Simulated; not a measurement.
# In2S: one candidate structure

Where does In2S go from the start given, MoSi2 (C11b) type (I4/mmm, No. 139)?

Method: DFT PBE, scalar-relativistic, plane waves, PAW.

## Step 1: The starting structure

The structure is tetragonal, space group I4/mmm (No. 139). Conventional cell: a = 3.795 Å, b = 3.795 Å, c = 9.309 Å, α = 90.00°, β = 90.00°, γ = 90.00°. In (site symmetry 4mm) has 5 In at 3.07 to 3.12 Å and 5 S at 3.09 to 3.12 Å as nearest neighbours. S (site symmetry 4/mmm) is surrounded by 10 In at 3.09 to 3.12 Å.

Coordinates:

```cif
data_structure
_symmetry_space_group_name_H-M 'I4/mmm'
_symmetry_Int_Tables_number 139
_cell_length_a 3.7946
_cell_length_b 3.7946
_cell_length_c 9.3087
_cell_angle_alpha 90.000
_cell_angle_beta 90.000
_cell_angle_gamma 90.000
_cell_volume 134.04
loop_
_atom_site_label
_atom_site_type_symbol
_atom_site_symmetry_multiplicity
_atom_site_Wyckoff_symbol
_atom_site_fract_x
_atom_site_fract_y
_atom_site_fract_z
_atom_site_occupancy
In1 In 4 e 0.50000 0.50000 0.16500 1
S1 S 2 a 0.00000 0.00000 0.00000 1
```

This is candidate A: MoSi2 (C11b) type (I4/mmm, No. 139).

## Step 2: Quick check of gap, pressure and forces (candidate A)

File input.yaml:

```yaml
crystal:
  lattice:
    - [-1.897312849, 1.897312849, 4.6543455828]
    - [1.897312849, -1.897312849, 4.6543455828]
    - [1.897312849, 1.897312849, -4.6543455828]
  atoms:
    - { symbol: In, position: [0.665, 0.665, 0.0] }
    - { symbol: In, position: [0.335, 0.335, 0.0] }
    - { symbol: S, position: [0.0, 0.0, 0.0] }
basis:
  ecutwfc: 420
kpoints:
  mp_grid: { grid: [6, 6, 6] }
hamiltonian:
  xc: pbe
scf:
  occupations: { method: gaussian, width: 0.1 }
  lower_state_search: "off"
output:
  forces: true
  stress: true
  eigenvalues: true
```

The run is started by

```sh
$ dft run input.yaml --threads 1 --pin off --max-ram 2560MiB --backend cpu --events-out ev --progress --plain --runs-dir out
```

Output, cut to the lines that bear on the results:

```text
Warning: RAYON_NUM_THREADS=1 ignored (pool sized by the plan → 1); use --threads N
[...]
Pseudopotentials: kind: paw
Pseudopotential: In, paw, valence charge 13, recommended cutoff 420 eV (normal), In.paw
Pseudopotential: S, paw, valence charge 6, recommended cutoff 420 eV (normal), S.paw
Functional definition: PBE
[...]
Crystal: 3 atoms, lattice volume = 67.019 Å³
Basis set: ecut = 420 eV, 1299 PW (Γ), FFT grids on a1+a3, a2+a3, a3, exchange–correlation on 54×54×72 points (8 copies of the dense FFT grid, shifted against one another)
Bands: 20, of which v1, the nominal top of the filled ones, is band 16 counted from 1 (15 counted from 0)
Symmetry: 16 space group operations
[...]
Free energy (F): -12097.768488 eV
[...]
E sigma→0 (E₀):  -12097.763619 eV
Entropy (-TS):   -0.009738 eV (-3.246 meV/atom)
Fermi energy:    9.925230 eV
[...]
--- Forces (eV/Å), atoms counted from 1 ---
  atom   1  In     0.00000000     0.00000000    -0.33546996
  atom   2  In    -0.00000000    -0.00000000     0.33546996
  atom   3  S      0.00000000    -0.00000000    -0.00000000
[...]
--- Stress (GPa, compression-positive) ---
        2.703580       0.000000       0.000000
        0.000000       2.703580       0.000000
        0.000000       0.000000       8.682378
  P = ⅓ Tr σ = 4.6965 GPa (46.965 kbar)
--- Band table (eV; the first three rows and the last of 30) ---
  k-point 0: bands = ["-4.6365", "-4.5821", "-4.5274", "-4.4728", "-4.4728", "-4.4688", "-4.3747", "-4.3747", "-4.3534", "-4.2005", "-3.2433", "3.4414", "6.1131", "8.1107", "8.1107", "9.8915", "11.1584", "12.4350", "12.4350", "15.3450"]
[...]
```

Wall time 5 s (1 thread of Intel Xeon Platinum 8259CL at 2.50GHz (Skylake/Cascade Lake), shared host); peak memory 0.39 GiB.

From the probe: pressure 4.7 GPa, largest force 0.34 eV/Å, gap on this mesh none (metal). Stress or forces are large, so a loose relaxation on a coarse mesh comes first.

## Step 3: A loose first relaxation (candidate A)

input.yaml, as its differences from that of step 2:

```diff
@@ -22 +22,6 @@
   eigenvalues: true
+relax:
+  adjacent_minimum: "off"
+  f_tol: 0.04
+  max_steps: 70
+  cell: { stress_tol: 0.4 }
```

The run is started by

```sh
$ dft run input.yaml --threads 1 --pin off --max-ram 2560MiB --backend cpu --events-out ev --progress --plain --runs-dir out
```

Output:

```text
Warning: RAYON_NUM_THREADS=1 ignored (pool sized by the plan → 1); use --threads N
basis.fft_grid_basis auto: the FFT boxes are laid along the combinations [[1, 0, 1], [0, 1, 1], [0, 0, 1]] of the cell's own vectors, 3.795, 3.795 and 5.372 Å long. The dense box has 27×27×36 points. Along the cell's own vectors, as sized, it would have 36×36×36, 1.78 times as many. Of the 16 symmetry operations that the crystal satisfies within crystal.symmetry.tolerance (time reversal apart; of a slab, those that keep its plane) the dense box along the cell's own vectors carries 16, and the one as laid loses 12 of those. basis.fft_grid_basis: typed keeps the cell's own vectors: state it where this run's energies or levels are differenced outside the engine with another run's, or held beside a run that keeps those vectors.
Engine: dft, x86_64-unknown-linux-gnu
Pseudopotentials: kind: paw
Pseudopotential: In, paw, valence charge 13, recommended cutoff 420 eV (normal), In.paw
Pseudopotential: S, paw, valence charge 6, recommended cutoff 420 eV (normal), S.paw
Functional definition: PBE
  parameter kappa = 0.804
  parameter beta = 0.06672455060314922
  exchange = pbe_x(kappa = kappa, mu = beta*pi^2/3)
  correlation = pbe_c(beta = beta)
Crystal: 3 atoms, lattice volume = 67.019 Å³
Basis set: ecut = 420 eV, 1299 PW (Γ), FFT grids on a1+a3, a2+a3, a3, exchange–correlation on 54×54×72 points (8 copies of the dense FFT grid, shifted against one another)
Bands: 20, of which v1, the nominal top of the filled ones, is band 16 counted from 1 (15 counted from 0)
Symmetry: 16 space group operations
Space group: I4/mmm (ITA 139), of the structure as read, at distance tolerance 4.1e-5 Å
k-points: 30 of 216
Non-local potential: In, projectors of the file, l = 0: 2, l = 1: 2, l = 2: 2, l = 3: 2
Non-local potential: S, projectors of the file, l = 0: 2, l = 1: 2, l = 2: 2
PAW form: soft (Blöchl's): semilocal exchange-correlation on the pseudo side does not see the compensation charge
PAW one-centre angular grid: In, 590 points (default); XC on 64 Gauss nodes
PAW one-centre angular grid: S, 110 points (default); XC on 64 Gauss nodes
Initial density: superposition of atomic densities (neutral atoms: chi_scale 0, normalization atom), corrected by the library's trained network
Initial wavefunctions: pseudopotential atomic-orbital guess
Functional: x = pbe(κ = 0.804, μ = 0.2195149727645171), c = pbe(β = 0.06672455060314922)
SCF iter   1: F=—  HF=-12097.771881 eV  |F-HF|=—  |Δ(HF+E_count)|=         —  Δρ=2.16e-3  dr2=6.75e-3  ethr=1.77e-3  ⟨swp⟩=5.7  Hψ=2876  notcnv=0
preconditioner: auto → Kerker (q_TF=auto, 2.412 Å⁻¹)  [metal: Δε(μ)=0.055 eV  Ē_g=13.992 eV  σ=0.100 eV  W_gap=0.29  n_scr=14 (ndim 8)  ℏωp=25.7 eV  f_vac=0.000  D(μ)=1.86/eV (n_scr^D=10)]
SCF iter   2: F=—  HF=-12097.768753 eV  |F-HF|=—  |Δ(HF+E_count)|=   3.13e-3  Δρ=1.10e-3  dr2=1.50e-3  ethr=2.11e-5  ⟨swp⟩=2.2  Hψ=1282  notcnv=0
SCF iter   3: F=—  HF=-12097.768512 eV  |F-HF|=—  |Δ(HF+E_count)|=   2.41e-4  Δρ=3.39e-4  dr2=1.25e-4  ethr=4.69e-6  ⟨swp⟩=2.2  Hψ=714  notcnv=0
SCF iter   4: F=—  HF=-12097.768487 eV  |F-HF|=—  |Δ(HF+E_count)|=   2.51e-5  Δρ=1.48e-4  dr2=2.88e-5  ethr=3.91e-7  ⟨swp⟩=2.1  Hψ=1023  notcnv=0
SCF iter   5: F=—  HF=-12097.768488 eV  |F-HF|=—  |Δ(HF+E_count)|=   9.82e-7  Δρ=3.50e-5  dr2=1.10e-6  ethr=9.00e-8  ⟨swp⟩=2.7  Hψ=1010  notcnv=0
SCF iter   6: F=-12097.768488 eV  HF=-12097.768488 eV  |F-HF|=1.73e-8  |Δ(HF+E_count)|=   5.60e-8  Δρ=7.94e-6  dr2=4.04e-8  ethr=3.13e-10  ⟨swp⟩=3.3  Hψ=2543  notcnv=0
SCF 1 converged in 6 iterations: F = -12097.768488 eV  dr2 = 4.04e-8
relax step   1: F+E_penalty+E_count = -12097.76848827 eV  Δ(F+E_penalty+E_count) = +0.000e0 eV  max|allowed force component| = 3.355e-1 eV/Å  Δτ_max = 0.0000 Å  P = +4.697 GPa  Ω = 67.019 Å³  (6 SCF iters, dr2 threshold 1.00e-7 eV, accepted)
Crystal: 3 atoms, lattice volume = 71.846 Å³
Basis set: ecut = 420 eV, 1397 PW (Γ), FFT grids on a1+a3, a2+a3, a3, exchange–correlation on 54×54×72 points (8 copies of the dense FFT grid, shifted against one another)
Initial density: handed on by an earlier stage of this run
Initial wavefunctions: those handed on with the density
iter 1 solved again at ethr=1.18e-4 eV; its pass at ethr=3.10e-3 eV (dr2=3.77e-2 eV) is discarded
SCF iter   1: F=—  HF=-12097.949727 eV  |F-HF|=—  |Δ(HF+E_count)|=         —  Δρ=4.68e-3  dr2=3.80e-2  ethr=1.18e-4  ⟨swp⟩=1.0  Hψ=3874  notcnv=0
preconditioner: auto → Kerker (q_TF=auto, 2.384 Å⁻¹)  [metal: Δε(μ)=0.076 eV  Ē_g=13.779 eV  σ=0.100 eV  W_gap=0.37  n_scr=14 (ndim 8)  ℏωp=24.8 eV  f_vac=0.000  D(μ)=1.62/eV (n_scr^D=10)]
SCF iter   2: F=—  HF=-12097.943812 eV  |F-HF|=—  |Δ(HF+E_count)|=   5.92e-3  Δρ=2.03e-3  dr2=6.60e-3  ethr=1.18e-4  ⟨swp⟩=1.6  Hψ=617  notcnv=0
SCF iter   3: F=—  HF=-12097.942875 eV  |F-HF|=—  |Δ(HF+E_count)|=   9.37e-4  Δρ=7.56e-4  dr2=8.73e-4  ethr=2.06e-5  ⟨swp⟩=1.3  Hψ=611  notcnv=0
SCF iter   4: F=—  HF=-12097.942797 eV  |F-HF|=—  |Δ(HF+E_count)|=   7.79e-5  Δρ=2.03e-4  dr2=4.30e-5  ethr=2.73e-6  ⟨swp⟩=1.9  Hψ=675  notcnv=0
SCF iter   5: F=—  HF=-12097.942840 eV  |F-HF|=—  |Δ(HF+E_count)|=   4.33e-5  Δρ=4.51e-5  dr2=1.70e-6  ethr=1.34e-7  ⟨swp⟩=2.0  Hψ=782  notcnv=0
SCF iter   6: F=-12097.942840 eV  HF=-12097.942840 eV  |F-HF|=2.53e-8  |Δ(HF+E_count)|=   3.13e-7  Δρ=1.49e-5  dr2=1.23e-7  ethr=9.37e-10  ⟨swp⟩=6.5  Hψ=3024  notcnv=0
SCF 2 converged in 6 iterations: F = -12097.942840 eV  dr2 = 1.23e-7
relax step   2: F+E_penalty+E_count = -12097.94284045 eV  Δ(F+E_penalty+E_count) = -1.744e-1 eV  max|allowed force component| = 2.768e-1 eV/Å  Δτ_max = 0.0520 Å  P = +1.152 GPa  Ω = 71.846 Å³  energy of the carried Pulay correction = -1.076e-3 eV  (6 SCF iters, dr2 threshold 3.00e-7 eV, accepted)
Crystal: 3 atoms, lattice volume = 73.655 Å³
Basis set: ecut = 420 eV, 1437 PW (Γ), FFT grids on a1+a3, a2+a3, a3, exchange–correlation on 54×54×72 points (8 copies of the dense FFT grid, shifted against one another)
iter 1 solved again at ethr=2.53e-5 eV; its pass at ethr=3.10e-3 eV (dr2=8.10e-3 eV) is discarded
SCF iter   1: F=—  HF=-12098.090535 eV  |F-HF|=—  |Δ(HF+E_count)|=         —  Δρ=3.26e-3  dr2=8.23e-3  ethr=2.53e-5  ⟨swp⟩=1.6  Hψ=3975  notcnv=0
preconditioner: auto → none  [insulator: Δε(μ)=0.238 eV  Ē_g=13.757 eV  σ=0.100 eV  W_gap=0.86  n_scr=14 (ndim 8)  ℏωp=24.5 eV  f_vac=0.000  D(μ)=0.64/eV (n_scr^D=2)  ε∞_Penn≈4.2]
SCF iter   2: F=—  HF=-12098.089399 eV  |F-HF|=—  |Δ(HF+E_count)|=   1.14e-3  Δρ=1.49e-3  dr2=1.31e-3  ethr=2.53e-5  ⟨swp⟩=2.5  Hψ=993  notcnv=0
SCF iter   3: F=—  HF=-12098.089434 eV  |F-HF|=—  |Δ(HF+E_count)|=   3.49e-5  Δρ=3.02e-4  dr2=1.13e-4  ethr=4.10e-6  ⟨swp⟩=2.1  Hψ=728  notcnv=0
SCF iter   4: F=—  HF=-12098.089465 eV  |F-HF|=—  |Δ(HF+E_count)|=   3.13e-5  Δρ=1.14e-4  dr2=1.47e-5  ethr=3.52e-7  ⟨swp⟩=2.0  Hψ=1078  notcnv=0
SCF iter   5: F=—  HF=-12098.089464 eV  |F-HF|=—  |Δ(HF+E_count)|=   1.69e-6  Δρ=3.29e-5  dr2=4.74e-7  ethr=4.60e-8  ⟨swp⟩=2.0  Hψ=1066  notcnv=0
SCF iter   6: F=-12098.089464 eV  HF=-12098.089464 eV  |F-HF|=1.57e-8  |Δ(HF+E_count)|=   1.87e-7  Δρ=6.91e-6  dr2=1.76e-8  ethr=9.37e-10  ⟨swp⟩=5.1  Hψ=2475  notcnv=0
SCF 3 converged in 6 iterations: F = -12098.089464 eV  dr2 = 1.76e-8
relax step   3: F+E_penalty+E_count = -12098.08946391 eV  Δ(F+E_penalty+E_count) = -1.466e-1 eV  max|allowed force component| = 6.923e-2 eV/Å  Δτ_max = 0.0746 Å  P = +0.478 GPa  Ω = 73.655 Å³  energy of the carried Pulay correction = -1.449e-3 eV  (6 SCF iters, dr2 threshold 3.00e-7 eV, accepted)
[... from here on, the SCF cycles and remarks between the steps are left out ...]
relax step   4: F+E_penalty+E_count = -12098.20152517 eV  Δ(F+E_penalty+E_count) = -1.121e-1 eV  max|allowed force component| = 4.311e-2 eV/Å  Δτ_max = 0.0421 Å  P = +0.043 GPa  Ω = 74.240 Å³  energy of the carried Pulay correction = -1.566e-3 eV  (6 SCF iters, dr2 threshold 3.00e-7 eV, accepted)
relax step   5: F+E_penalty+E_count = -12098.26167397 eV  Δ(F+E_penalty+E_count) = -6.015e-2 eV  max|allowed force component| = 4.422e-7 eV/Å  Δτ_max = 0.0213 Å  P = -0.001 GPa  Ω = 73.966 Å³  energy of the carried Pulay correction = -1.511e-3 eV  (5 SCF iters, dr2 threshold 3.00e-7 eV, accepted)
relax step   6: F+E_penalty+E_count = -12098.26565732 eV  Δ(F+E_penalty+E_count) = -3.983e-3 eV  max|allowed force component| = 7.842e-3 eV/Å  Δτ_max = 0.0100 Å  P = +0.128 GPa  Ω = 73.767 Å³  energy of the carried Pulay correction = -1.471e-3 eV  (5 SCF iters, dr2 threshold 3.00e-7 eV, accepted)
relax step   7: F+E_penalty+E_count = -12098.28710307 eV  Δ(F+E_penalty+E_count) = -2.145e-2 eV  max|allowed force component| = 3.928e-3 eV/Å  Δτ_max = 0.0000 Å  P = +0.643 GPa  Ω = 73.767 Å³  stress off target by 1.51e0 GPa  SCF on the basis re-selected at this cell (its energy is not comparable with the rows above)  (5 SCF iters)
relax step   8: F+E_penalty+E_count = -12098.29694096 eV  Δ(F+E_penalty+E_count) = -9.838e-3 eV  max|allowed force component| = 5.303e-2 eV/Å  Δτ_max = 0.0111 Å  P = +0.627 GPa  Ω = 74.460 Å³  energy of the carried Pulay correction = -1.486e-4 eV  (5 SCF iters, dr2 threshold 3.00e-7 eV, accepted)
relax step   9: F+E_penalty+E_count = -12098.31650191 eV  Δ(F+E_penalty+E_count) = -1.956e-2 eV  max|allowed force component| = 7.616e-2 eV/Å  Δτ_max = 0.0550 Å  P = +0.711 GPa  Ω = 76.666 Å³  energy of the carried Pulay correction = -6.073e-4 eV  (6 SCF iters, dr2 threshold 3.00e-7 eV, accepted)
relax step  10: F+E_penalty+E_count = -12098.32049072 eV  Δ(F+E_penalty+E_count) = -3.989e-3 eV  max|allowed force component| = 9.525e-2 eV/Å  Δτ_max = 0.0093 Å  P = -0.627 GPa  Ω = 80.297 Å³  energy of the carried Pulay correction = -1.316e-3 eV  (6 SCF iters, dr2 threshold 3.00e-7 eV, accepted)
relax step  11: F+E_penalty+E_count = -12098.32377106 eV  Δ(F+E_penalty+E_count) = -3.280e-3 eV  max|allowed force component| = 2.028e-2 eV/Å  Δτ_max = 0.0137 Å  P = +0.127 GPa  Ω = 79.127 Å³  energy of the carried Pulay correction = -1.094e-3 eV  (5 SCF iters, dr2 threshold 3.00e-7 eV, accepted)
Basis set: ecut = 420 eV, 1533 PW (Γ), FFT grids on a1+a3, a2+a3, a3, exchange–correlation on 48×48×90 points (8 copies of the dense FFT grid, shifted against one another)
iter 1 solved again at ethr=4.01e-7 eV; its pass at ethr=3.10e-3 eV (dr2=1.28e-4 eV) is discarded
SCF iter   1: F=—  HF=-12098.324699 eV  |F-HF|=—  |Δ(HF+E_count)|=         —  Δρ=9.11e-5  dr2=1.12e-6  ethr=4.01e-7  ⟨swp⟩=2.5  Hψ=4189  notcnv=0
preconditioner: auto → Kerker (q_TF=auto, 2.346 Å⁻¹)  [metal: Δε(μ)=0.076 eV  Ē_g=13.735 eV  σ=0.100 eV  W_gap=0.41  n_scr=20 (ndim 8)  ℏωp=23.6 eV  f_vac=0.000  D(μ)=0.61/eV (n_scr^D=2)]
SCF iter   2: F=—  HF=-12098.324828 eV  |F-HF|=—  |Δ(HF+E_count)|=   1.29e-4  Δρ=4.51e-5  dr2=2.55e-7  ethr=3.51e-9  ⟨swp⟩=2.0  Hψ=1070  notcnv=0
SCF iter   3: F=—  HF=-12098.324829 eV  |F-HF|=—  |Δ(HF+E_count)|=   1.56e-6  Δρ=1.09e-5  dr2=3.39e-8  ethr=7.96e-10  ⟨swp⟩=2.0  Hψ=1061  notcnv=0
SCF iter   4: F=—  HF=-12098.324829 eV  |F-HF|=—  |Δ(HF+E_count)|=   7.85e-8  Δρ=1.34e-6  dr2=4.31e-9  ethr=1.06e-10  ⟨swp⟩=2.4  Hψ=907  notcnv=0
SCF iter   5: F=-12098.324829 eV  HF=-12098.324829 eV  |F-HF|=3.20e-10  |Δ(HF+E_count)|=  4.22e-10  Δρ=5.35e-7  dr2=6.14e-10  ethr=6.00e-12  ⟨swp⟩=4.2  Hψ=1976  notcnv=0
SCF 12 converged in 5 iterations: F = -12098.324829 eV  dr2 = 6.14e-10
relax step  12: F+E_penalty+E_count = -12098.32482940 eV  Δ(F+E_penalty+E_count) = -1.058e-3 eV  max|allowed force component| = 1.989e-2 eV/Å  Δτ_max = 0.0000 Å  P = +0.131 GPa  Ω = 79.127 Å³  stress off target by 1.57e-1 GPa  SCF on the basis re-selected at this cell (its energy is not comparable with the rows above)  (5 SCF iters)
basis re-selected at this cell: Δ(F+E_penalty+E_count) = -1.058e-3 eV, ΔP = +0.004 GPa vs the last step (what re-selecting the basis moved, of the pressure what is left beyond the Pulay correction that the steps carried, after the strain that the cell walked since its last selection, with what the two solves' SCF thresholds leave and, on support functions, any second-order correction that the steps lacked; it is no measure of the basis error at this ecutwfc). The dense FFT grid was sized anew with the basis: this SCF ran on 24×24×45 points, the steps before it on 25×25×45, so part of this shift can come from that change (see relax.cell in the input reference). This SCF's stress stands 1.57e-1 GPa from its target on what of the cell is left free (relax.cell.stress_tol is 4.00e-1 GPa) and its largest allowed force component is 1.99e-2 eV/Å (relax.f_tol is 4.00e-2 eV/Å): within both
SCF converged after 5 iterations
Free energy (F): -12098.324829 eV
Harris-Foulkes:  -12098.324829 eV  (|F-HF|=3.20e-10)
Internal energy: -12098.321801 eV  (E = F + TS)
E sigma→0 (E₀):  -12098.323315 eV
Entropy (-TS):   -0.003029 eV (-1.010 meV/atom)
Fermi energy:    7.943891 eV
--- Per-component energies (eV) ---
  E_band       = -89.943467
  E_kinetic    = 585.381001
  E_local      = -2488.264197  (includes V_loc(G=0)·N_el)
  E_nonlocal   = 761.043486
  E_hartree    = 968.361958
  E_xc         = -528.678484
  E_vxc        = -286.423439  (∫ρ·V_xc dr)
  E_paw        = -8901.895136  (= ΣΔE_a)
  E_vpaw       = -598.404899  (= ΣTr[D̂ρ^β])
  E_aug_tail   = 0.000053  (compensation charges beyond the density's cutoff)
  E_ewald      = -2494.270481
  E_smearing   = -0.003029  (= −TS)
  E_closure    = 0.000000  (closes the sum)
  Σ components = -12098.324829   (vs F -12098.324829, Δ=0.00e0)
--- Forces (eV/Å), atoms counted from 1 ---
  atom   1  In     0.00000000     0.00000000     0.01988923
  atom   2  In    -0.00000000    -0.00000000    -0.01988923
  atom   3  S      0.00000000    -0.00000000     0.00000000
  max |Σ_I F_I| component: 6.94e-18 eV/Å
--- Stress (GPa, compression-positive) ---
        0.156976      -0.000000       0.000000
       -0.000000       0.156976      -0.000000
        0.000000      -0.000000       0.078974
  P = ⅓ Tr σ = 0.1310 GPa (1.310 kbar)
--- Band table (eV; the first three rows and the last of 30) ---
  k-point 0: bands = ["-6.5408", "-6.5292", "-6.5223", "-6.4049", "-6.3745", "-6.3745", "-6.3614", "-6.3614", "-6.3449", "-6.3229", "-5.2100", "2.0658", "2.1076", "6.3685", "6.3685", "7.8963", "8.8632", "12.6572", "12.6572", "13.5433"]
  k-point 1: bands = ["-6.5063", "-6.4806", "-6.4773", "-6.4726", "-6.3861", "-6.3815", "-6.3780", "-6.3695", "-6.3560", "-6.3469", "-4.7642", "2.1912", "2.7116", "5.2393", "5.5286", "7.7568", "10.1036", "10.5132", "12.7800", "13.4514"]
  k-point 2: bands = ["-6.5899", "-6.4791", "-6.4394", "-6.4363", "-6.4250", "-6.4146", "-6.3516", "-6.3391", "-6.3365", "-6.2978", "-3.9296", "2.3541", "4.2963", "4.4742", "6.1667", "6.4176", "8.0753", "8.3954", "11.1903", "12.9472"]
  k-point 29: bands = ["-6.5534", "-6.5488", "-6.5165", "-6.4258", "-6.4258", "-6.3737", "-6.3378", "-6.3301", "-6.3089", "-6.3089", "-5.1732", "0.6808", "4.4256", "6.2622", "6.3191", "6.3191", "10.7103", "12.6289", "13.4094", "14.0137"]
--- Relaxed structure (10 steps of the walk, 10 accepted, 2 SCFs on fresh bases) ---
  F+E_penalty+E_count = -12098.32482940 eV   max|allowed force component| = 1.989e-2 eV/Å   (the final SCF, on the basis selected at the relaxed cell)
  cell:  # Å, volume = 79.1269 Å³
    - [-1.7854909264184613, 1.7854909264184613, 6.205103595138568]
    - [1.7854909264184613, -1.7854909264184613, 6.205103595138568]
    - [1.7854909264184613, 1.7854909264184613, -6.205103595138568]
  atoms:
    - { symbol: In, position: [0.6339454849173821, 0.6339454849173821, 1.064642534580599e-33] }
    - { symbol: In, position: [0.36605451508261794, 0.36605451508261794, 1.805057827631028e-33] }
    - { symbol: S, position: [6.211841690438814e-19, 6.211841690438797e-19, -1.8925085123269362e-33] }
```

It took 48 s on 1 thread of Intel Xeon Platinum 8259CL at 2.50GHz (Skylake/Cascade Lake), shared host; peak memory 0.42 GiB.

Step by step:

```
step  E - E(step 1) (eV/cell)  largest force component (eV/Å)  pressure (GPa)  volume (Å³)
   1                   0.0000                          0.3355            4.70        67.02
   2                  -0.1744                          0.2768            1.15        71.85
   3                  -0.3210                          0.0692            0.48        73.66
   4                  -0.4330                          0.0431            0.04        74.24
   5                  -0.4932                          0.0000            0.00        73.97
   6                  -0.4972                          0.0078            0.13        73.77
   7                  -0.5186                          0.0039            0.64        73.77
   8                  -0.5285                          0.0530            0.63        74.46
   9                  -0.5480                          0.0762            0.71        76.67
  10                  -0.5520                          0.0952           -0.63        80.30
  11                  -0.5553                          0.0203            0.13        79.13
  12                  -0.5563                          0.0199            0.13        79.13
```

Step 1 is the start. Steps 7, 12 each repeat the geometry before them on a plane-wave basis chosen anew, so the energy can jump there without any move.

Lengths and angles in the start's conventional setting:

|  | before | after | change |
| --- | --- | --- | --- |
| a (Å) | 3.795 | 3.571 | -5.9 % |
| b (Å) | 3.795 | 3.571 | -5.9 % |
| c (Å) | 9.309 | 12.410 | +33.3 % |
| volume (Å³/atom) | 22.34 | 26.38 | +18.1 % |
| shortest distance (Å) | 3.072 | 3.023 | -1.6 % |
| space group (0.01 Å) | I4/mmm | I4/mmm | same |

The end holds layers, chains or molecules that no bond joins, and this functional has no dispersion term, so the space between them comes out too large.

Forces and stress were held to the start's 16 operations: a distortion of lower symmetry was not tested.

[end of part 1 of 3]
